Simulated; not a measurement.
# LaAs: one candidate of a structure search, part 3 of 3

The task: take a trial cell of LaAs to zero force and stress.

DFT PBE, scalar-relativistic, plane waves, PAW.

### 4 Full relaxation

The end of the coarse run is made exact in the group found at a tolerance of 0.06 Å and reduced to its primitive cell.

File input.yaml:

```yaml
crystal:
  lattice:
    - [2.0625670826, -5.9009406836, 0.0]
    - [2.0625670826, 5.9009406836, 0.0]
    - [0.0, 0.0, 4.6287753027]
  atoms:
    - { symbol: La, position: [0.8752114637, 0.1247885363, 0.25] }
    - { symbol: La, position: [0.1247885363, 0.8752114637, 0.75] }
    - { symbol: As, position: [0.6189451493, 0.3810548507, 0.25] }
    - { symbol: As, position: [0.3810548507, 0.6189451493, 0.75] }
basis:
  ecutwfc: 420
kpoints:
  mp_grid: { grid: [12, 12, 10] }
hamiltonian:
  xc: pbe
scf:
  occupations: { method: gaussian, width: 0.1 }
output:
  forces: true
  stress: true
  eigenvalues: true
  write_density: true
  write_potential: true
  elf: true
  volumetric_format: npy
relax:
  adjacent_minimum: "off"
  f_tol: 0.01
  max_steps: 80
  cell: { stress_tol: 0.05 }
```

Run with:

```
> dft run input.yaml --threads 1 --pin off --max-ram 2560MiB --backend cpu --events-out ev --progress --plain --runs-dir out
```

Log, shortened:

```text
Warning: RAYON_NUM_THREADS=1 ignored (pool sized by the plan → 1); use --threads N
[...]
Pseudopotentials: kind: paw
Pseudopotential: La, paw, valence charge 11, recommended cutoff 420 eV (normal), La.paw
Pseudopotential: As, paw, valence charge 15, recommended cutoff 420 eV (normal), As.paw
Functional definition: PBE
[...]
Crystal: 4 atoms, lattice volume = 112.674 Å³
[...]
  cell:  # Å, volume = 112.6579 Å³
    - [2.0534401138792493, -5.912664291744208, 0.0]
    - [2.0534401138792493, 5.912664291744208, 0.0]
    - [0.0, 0.0, 4.63944961245025]
  atoms:
    - { symbol: La, position: [0.8754807029788961, 0.12451929702110387, 0.25] }
    - { symbol: La, position: [0.12451929702110387, 0.8754807029788961, 0.7500000000000001] }
    - { symbol: As, position: [0.619644684029125, 0.38035531597087496, 0.25] }
    - { symbol: As, position: [0.38035531597087496, 0.619644684029125, 0.7500000000000001] }
```

It took 5.2 min on 1 thread of Arm Neoverse V1, shared host; peak memory 0.99 GiB.

The steps of the relaxation:

| step | E - E(step 1) (eV/cell) | largest force component (eV/Å) | pressure (GPa) | volume (Å³) |
| --- | --- | --- | --- | --- |
| 1 | 0.0000 | 0.0270 | -0.04 | 112.67 |
| 2 | -0.0006 | 0.0101 | 0.13 | 112.49 |
| 3 | -0.0010 | 0.0058 | 0.01 | 112.66 |
| 4 | -0.0010 | 0.0060 | 0.01 | 112.66 |

Step 1 is the start. Step 4 repeats the geometry before it on a plane-wave basis chosen anew for that cell, so its energy need not be comparable with the rows above.

Lengths and angles in the start's conventional setting:

|  | before | after | change |
| --- | --- | --- | --- |
| a (Å) | 4.125 | 4.107 | -0.4 % |
| b (Å) | 11.802 | 11.825 | +0.2 % |
| c (Å) | 4.629 | 4.639 | +0.2 % |
| volume (Å³/atom) | 28.17 | 28.16 | 0.0 % |
| shortest distance (Å) | 3.024 | 3.025 | 0.0 % |
| space group (0.01 Å) | Cmcm | Cmcm | same |

The run keeps the 8 symmetry operations of the start, so it could not have lowered the symmetry.

Axes a, b and c in the maps are those of this run's conventional cell (a, b, c = 4.107, 11.825, 4.639 Å).

Density in a lattice plane of the grid's cell (edges 11.83 and 4.64 Å, at 0.000 of the third edge), which holds La and As.

Ten even steps from '0' (0.04 e/Å³) to '9' (30.51 e/Å³):
```
000000000000000100000000
000000000000003910000000
000000000000000100000000
000000000000000000000000
000000000100000000000000
000000001930000000000000
000000000100000000000000
000000000000000000000000
```
Columns run along the first of these edges and rows up along the second, over one cell in 24 and 8 even steps from the bottom left corner. Atoms in the plane (fractional): La at (0.12, 0.25), La at (0.88, 0.75), As at (0.38, 0.25), As at (0.62, 0.75).

ELF in the same plane.

Values, 6 rows by 12 columns:
```
0.13 0.16 0.09 0.11 0.22 0.13 0.48 0.46 0.57 0.24 0.78 0.77
0.13 0.16 0.09 0.11 0.22 0.13 0.48 0.46 0.57 0.24 0.78 0.77
0.03 0.36 0.33 0.19 0.76 0.68 0.19 0.68 0.76 0.19 0.33 0.36
0.13 0.77 0.78 0.24 0.57 0.46 0.48 0.13 0.22 0.11 0.09 0.16
0.13 0.77 0.78 0.24 0.57 0.46 0.48 0.13 0.22 0.11 0.09 0.16
0.03 0.36 0.33 0.19 0.76 0.68 0.19 0.68 0.76 0.19 0.33 0.36
```
Columns run along the first of these edges and rows up along the second, over one cell in 12 and 6 even steps from the bottom left corner. Atoms in the plane (fractional): La at (0.12, 0.25), La at (0.88, 0.75), As at (0.38, 0.25), As at (0.62, 0.75).

Both are smooth fields of the valence electrons: close to the nuclei they are not physical.

Outside the cores ELF peaks at 0.76 beside As, off the lines to its neighbours, 1.3 Å from As.

### 5 Changed: mp_grid.grid [8, 8, 7]

File input.yaml:

```yaml
crystal:
  lattice:
    - [2.0534401139, -5.9126642917, 0.0]
    - [2.0534401139, 5.9126642917, 0.0]
    - [0.0, 0.0, 4.6394496125]
  atoms:
    - { symbol: La, position: [0.875480703, 0.124519297, 0.25] }
    - { symbol: La, position: [0.124519297, 0.875480703, 0.75] }
    - { symbol: As, position: [0.619644684, 0.380355316, 0.25] }
    - { symbol: As, position: [0.380355316, 0.619644684, 0.75] }
basis:
  ecutwfc: 420
kpoints:
  mp_grid: { grid: [8, 8, 7] }
hamiltonian:
  xc: pbe
scf:
  occupations: { method: gaussian, width: 0.1 }
output:
  forces: true
  eigenvalues: true
  stress: true
```

Run with:

```
> dft run input.yaml --threads 1 --pin off --max-ram 2560MiB --backend cpu --events-out ev --progress --plain --runs-dir out
```

Log, shortened:

```text
Warning: RAYON_NUM_THREADS=1 ignored (pool sized by the plan → 1); use --threads N
[...]
[... 4 set-up lines as earlier in the session ...]
[...]
Crystal: 4 atoms, lattice volume = 112.658 Å³
[...]
--- Forces (eV/Å), atoms counted from 1 ---
  atom   1  La    -0.00000000     0.00593592     0.00000000
  atom   2  La     0.00000000    -0.00593592     0.00000000
  atom   3  As     0.00000000    -0.00045923     0.00000000
  atom   4  As    -0.00000000     0.00045923     0.00000000
[...]
--- Stress (GPa, compression-positive) ---
        0.027465       0.000000      -0.000000
        0.000000       0.025762      -0.000000
       -0.000000      -0.000000      -0.025429
  P = ⅓ Tr σ = 0.0093 GPa (0.093 kbar)
--- Band table (eV; the first three rows and the last of 84) ---
[...]
```

Run time: 22 s. Hardware: 1 thread of Arm Neoverse V1, shared host; peak memory 0.52 GiB.

```
    run     ending  energy change  pressure (GPa)  gap (eV)  force (eV/Å)  cycles     time
 step 4  converged              0             0.0      0.00          0.01       -  5.2 min
variant  converged   0.0 meV/atom             0.0      0.00          0.01       7     22 s
```

Changing the k-point mesh leaves the energy as it was (0.0 meV/atom).

### 6 Outcome

This closing draws on all 3 parts. Changes of volume or cell count from the first structure of part 1.

| quantity | value |
| --- | --- |
| symmetry at the end (tolerance 0.05 Å) | space group Cmcm (No. 63) |
| conventional cell | a = 4.107 Å, b = 11.825 Å, c = 4.639 Å, α = 90.00°, β = 90.00°, γ = 90.00° |
| volume | 28.16 Å³/atom |
| energy over the elements | -1.39 eV/atom |
| gap on the mesh | none (metal) |

**Reading.** The space group Cmcm (No. 63) is kept, and the volume per atom shrinks by 2.7 % from the first guess. It lies below the elements, which doesn't yet make it stable: competing phases were not computed in this session. No finished test with a distortion of lower symmetry is shown, so the end may be a saddle point. Spin-orbit coupling is left out for La.
